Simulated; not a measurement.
**H6SiSn: rigid scan of one bond length from a Python script**

How does the energy of H6SiSn change as one bond is stretched? The task is a rigid scan of one bond length, for H6SiSn.

Program: the Python package of the program. Level of theory: CCSD(T)/def2-TZVP. These are calculated values, not measurements.

**1. The system**

Bond lengths: Si1–Sn2 2.474 Å, Si1–H3 1.553 Å, Si1–H4 1.436 Å, Si1–H5 1.498 Å, Sn2–H6 1.766 Å, Sn2–H7 1.779 Å, Sn2–H8 1.716 Å. Angles: Si1–Sn2–H6 110.4°, Si1–Sn2–H7 108.7°, Si1–Sn2–H8 110.1°, H6–Sn2–H7 108.9°, H6–Sn2–H8 110.0°, H7–Sn2–H8 108.7°, Sn2–Si1–H3 109.9°, Sn2–Si1–H4 111.4°, Sn2–Si1–H5 111.0°, H3–Si1–H4 110.9°, H3–Si1–H5 105.5°, H4–Si1–H5 107.9°.

No structure file is read: the coordinates are typed or built in the script.

**2. The code**

run_scan.py reads:

```python
import dft as az
import numpy as np

molecule = (
    az.Crystal.molecule()
    .atom("Si", [-0.585, 0.0836, -1.1137])
    .atom("Sn", [0.5808, -0.1365, 1.0575])
    .atom("H", [-2.0915, 0.3799, -0.8778])
    .atom("H", [-0.4137, -1.091, -1.9213])
    .atom("H", [-0.0628, 1.2548, -1.8876])
    .atom("H", [0.4106, 1.3472, 1.9996])
    .atom("H", [2.3081, -0.4288, 0.7501])
    .atom("H", [-0.0544, -1.4662, 1.9374])
)

symbols = [site.symbol for site in molecule.cartesian_sites]
start = np.array([site.position_ang for site in molecule.cartesian_sites])
axis = (start[3] - start[0]) / np.linalg.norm(start[3] - start[0])
moving = [3]
lengths, energies = [1.22, 1.32, 1.44, 1.58, 1.79, 2.15, 2.58, 3.16], []
for length in lengths:
    xyz = start.copy()
    xyz[moving] += (length - np.linalg.norm(start[3] - start[0])) * axis
    point = az.Crystal.molecule()
    for symbol, place in zip(symbols, xyz):
        point = point.atom(symbol, place.tolist())
    setup = (
        point.calculation()
        .basis(gaussian="def2-TZVP")
        .correlation("ccsd_t")
    )
    report = setup.run(threads=1, pin="off").report
    energies.append(report["free_energy_ev"])
    print(f"r = {length:6.3f} A  E = {energies[-1]:.5f} eV  <S^2> = {abs(report['mean_field']['state']['spin_squared']):.3f}")

print("energy above the lowest point (eV):", [round(e - min(energies), 3) for e in energies])
```

**3. What the engine is handed**

The engine receives this input (first run):

```yaml
crystal:
  periodic: [false, false, false]
  atoms:
    - { symbol: Si, position_ang: [-0.585, 0.0836, -1.1137] }
    - { symbol: Sn, position_ang: [0.5808, -0.1365, 1.0575] }
    - { symbol: H, position_ang: [-2.0915, 0.3799, -0.8778] }
    - { symbol: H, position_ang: [-0.43943659149763153, -0.9145248080962173, -1.7999639153912013] }
    - { symbol: H, position_ang: [-0.0628, 1.2548, -1.8876] }
    - { symbol: H, position_ang: [0.4106, 1.3472, 1.9996] }
    - { symbol: H, position_ang: [2.3081, -0.4288, 0.7501] }
    - { symbol: H, position_ang: [-0.0544, -1.4662, 1.9374] }
basis:
  gaussian:
    orbitals: def2-TZVP
correlation:
  method: ccsd_t
```

**4. Running it**

The run is started by

```console
python run_scan.py
```

The program printed:

```text
r =  1.220 A  E = -13775.04445 eV  <S^2> = 0.000
r =  1.320 A  E = -13775.68712 eV  <S^2> = 0.000
r =  1.440 A  E = -13775.97908 eV  <S^2> = 0.000
r =  1.580 A  E = -13775.92192 eV  <S^2> = 0.000
r =  1.790 A  E = -13775.43669 eV  <S^2> = 0.000
r =  2.150 A  E = -13774.30650 eV  <S^2> = 0.000
r =  2.580 A  E = -13773.17896 eV  <S^2> = 0.000
RunWarning: these amplitudes may be one of several solutions (largest doubles amplitude 0.46, level shift 1.10 eV)
r =  3.160 A  E = -13772.42503 eV  <S^2> = 0.000
energy above the lowest point (eV): [0.935, 0.292, 0.0, 0.057, 0.542, 1.673, 2.8, 3.554]
```

(Warnings from the package without file and line.)

Run time: 4.7 min. Hardware: 1 thread of Arm Neoverse N1, shared host; peak memory 0.7 GiB.

**5. What changed from run to run**

The engine's inputs for some of the other runs:

Run 2, against run 1:

```diff
@@ -7 +7 @@
-    - { symbol: H, position_ang: [-0.43943659149763153, -0.9145248080962173, -1.7999639153912013] }
+    - { symbol: H, position_ang: [-0.42750516457120785, -0.9963383169565629, -1.8562150559970376] }
```

Run 6, against run 1:

```diff
@@ -7 +7 @@
-    - { symbol: H, position_ang: [-0.43943659149763153, -0.9145248080962173, -1.7999639153912013] }
+    - { symbol: H, position_ang: [-0.3284743210818917, -1.6753904404974318, -2.3230995230254776] }
```

Run 8, against run 1:

```diff
@@ -7 +7 @@
-    - { symbol: H, position_ang: [-0.43943659149763153, -0.9145248080962173, -1.7999639153912013] }
+    - { symbol: H, position_ang: [-0.20796690912501284, -2.5017068799869233, -2.8912360431444233] }
```

**6. Run by run**

One row for each of the 8 runs:

| run | distance (Å) | energy from run 3 (eV) | iterations in all | CPU time (s) |
| --- | --- | --- | --- | --- |
| 1 | 1.22 | 0.9346 | 19 | 33 |
| 2 | 1.32 | 0.2920 | 19 | 33 |
| 3 | 1.44 | 0.0000 | 19 | 33 |
| 4 | 1.58 | 0.0572 | 19 | 33 |
| 5 | 1.79 | 0.5424 | 19 | 34 |
| 6 | 2.15 | 1.6726 | 23 | 35 |
| 7 | 2.58 | 2.8001 | 25 | 37 |
| 8 | 3.16 | 3.5540 | 66 | 44 |

**7. What came out**

```
                  quantity     value
             runs compared         8
           range of energy  3.554 eV
lowest point, distance (Å)      1.44
```

The lowest point, at 1.44, lies inside the range. The ends stand 0.935 and 3.55 eV above it. The distance scanned is the script's pair 0, 3. The rest of the molecule is held rigid at a force-field or estimated start geometry, and the basis set is modest; single-reference methods fail as a bond breaks. def2 sets replace the cores of elements past krypton by effective core potentials. The orbitals are restricted, so S² is zero by construction. Toward dissociation an unrestricted state can lie under the restricted one, by tenths of an eV for polar bonds under a functional and by 1 to 2 eV or more for others. S² is that of the Hartree-Fock reference. The program flagged doubts on a correlated run, so those values may be off.
